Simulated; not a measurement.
Below is the output of a Python script on the program through its Python package that makes a single point in a Gaussian basis of C2H7AlSn, SMILES [CH3][Al]1[CH2][SnH2]1. Write a script that gives it. Use: wB97X, def2-SVP basis, multiplicity 1.

```xyz
11

C    -1.5887    1.6506   -0.1921
Al   -0.2957    0.2537    0.0827
C     0.6555   -1.0344    1.1487
Sn    1.7068   -1.4554   -0.7079
H    -1.1277    2.5964   -0.6071
H    -2.1375    1.9467    0.7566
H    -2.3660    1.3549   -0.9362
H     0.1078   -1.8549    1.5412
H     1.3756   -0.5652    1.9517
H     2.9367   -0.4218   -1.2122
H     0.7987   -2.5276   -1.8049
```

```console
$ python c2h7alsn_energy.py
crystal:
  periodic: [false, false, false]
  atoms:
    - { symbol: C, position_ang: [-1.5887, 1.6506, -0.1921] }
    - { symbol: Al, position_ang: [-0.2957, 0.2537, 0.0827] }
    - { symbol: C, position_ang: [0.6555, -1.0344, 1.1487] }
    - { symbol: Sn, position_ang: [1.7068, -1.4554, -0.7079] }
    - { symbol: H, position_ang: [-1.1277, 2.5964, -0.6071] }
    - { symbol: H, position_ang: [-2.1375, 1.9467, 0.7566] }
    - { symbol: H, position_ang: [-2.366, 1.3549, -0.9362] }
    - { symbol: H, position_ang: [0.1078, -1.8549, 1.5412] }
    - { symbol: H, position_ang: [1.3756, -0.5652, 1.9517] }
    - { symbol: H, position_ang: [2.9367, -0.4218, -1.2122] }
    - { symbol: H, position_ang: [0.7987, -2.5276, -1.8049] }
basis:
  gaussian:
    orbitals: def2-SVP
hamiltonian:
  xc:
    name: wB97X
output:
  orbitals: {}

reference energy    -14610.487003 eV
total energy        -14610.487003 eV
occupied (up, down): [27, 27]  virtual: [80, 80]  frozen: 0
<S^2> = 0.0  relativity: none
passes: {'evaluations': 19, 'products': 17}
occupied orbitals by irrep: [{'A': 27}, {'A': 27}]
Alpha     -11.654 eV  occupation 2
Alpha     -11.186 eV  occupation 2
Alpha      -9.785 eV  occupation 2
Alpha      -6.301 eV  occupation 2
Alpha       0.546 eV  occupation 0
Alpha       0.807 eV  occupation 0
Alpha       2.161 eV  occupation 0
Alpha       2.822 eV  occupation 0
Alpha       3.393 eV  occupation 0
Alpha       4.404 eV  occupation 0
Alpha       4.724 eV  occupation 0
Alpha       5.348 eV  occupation 0
```

One script that gives this output:

The script, `c2h7alsn_energy.py`:
```python
"""Single point of C2H7AlSn in a Gaussian basis."""

from pathlib import Path

import dft as az

molecule = (
    az.Crystal.molecule()
    .atom("C", (-1.5887, 1.6506, -0.1921))
    .atom("Al", (-0.2957, 0.2537, 0.0827))
    .atom("C", (0.6555, -1.0344, 1.1487))
    .atom("Sn", (1.7068, -1.4554, -0.7079))
    .atom("H", (-1.1277, 2.5964, -0.6071))
    .atom("H", (-2.1375, 1.9467, 0.7566))
    .atom("H", (-2.366, 1.3549, -0.9362))
    .atom("H", (0.1078, -1.8549, 1.5412))
    .atom("H", (1.3756, -0.5652, 1.9517))
    .atom("H", (2.9367, -0.4218, -1.2122))
    .atom("H", (0.7987, -2.5276, -1.8049))
)

calculation = molecule.calculation().basis(gaussian="def2-SVP").functional(az.LibraryFunctional("wB97X")).orbitals()
print(calculation.to_yaml())
outcome = calculation.run(runs_dir="out")
r = outcome.report

print("reference energy %16.6f eV" % r["reference_energy_ev"])
print("total energy     %16.6f eV" % r["free_energy_ev"])
print("occupied (up, down):", r["n_occupied"], " virtual:", r["n_virtual"], " frozen:", r["n_frozen"])

field = r["mean_field"]
print("<S^2> =", round(abs(field["state"]["spin_squared"]), 4), " relativity:", field["relativity"])
print("passes:", field["passes"])
if "symmetry" in field:
    print("occupied orbitals by irrep:", field["symmetry"]["occupied"])

lines = Path(r["orbitals_path"]).read_text().splitlines()
field_of = lambda key: [line.split("=")[1].strip() for line in lines if line.startswith(key)]
orbitals = [(27.211386 * float(e), s, float(n)) for e, s, n in zip(field_of("Ene="), field_of("Spin="), field_of("Occup="))]
homo = max(e for e, _, n in orbitals if n > 0.5)
lumo = min(e for e, _, n in orbitals if n < 0.5)
for e, spin, n in sorted(orbitals):
    if homo - 6 < e < lumo + 5:
        print(f"{spin:6s} {e:10.3f} eV  occupation {n:.0f}")
```

Notes:
- Total energies depend on the basis set; only differences at equal settings carry meaning.
- The geometry is a force-field or estimated start, not a minimum of this method, and the basis set is short of its limit.
- def2 sets replace the cores of elements past krypton by effective core potentials.
- Alpha marks a spatial orbital of a restricted run, filled by both spins.
- Levels such as HOMO and LUMO are orbital energies: with these approximate functionals they aren't the ionisation energy and electron affinity, and their gap isn't the fundamental gap.
- Hardware and time: 5.3 s on 1 thread of AMD EPYC 9R45 96-Core Processor (Zen 5), with other jobs on the host, peak memory 0.38 GiB.

(Lines on the test bed's own set-up are left out of the output.)
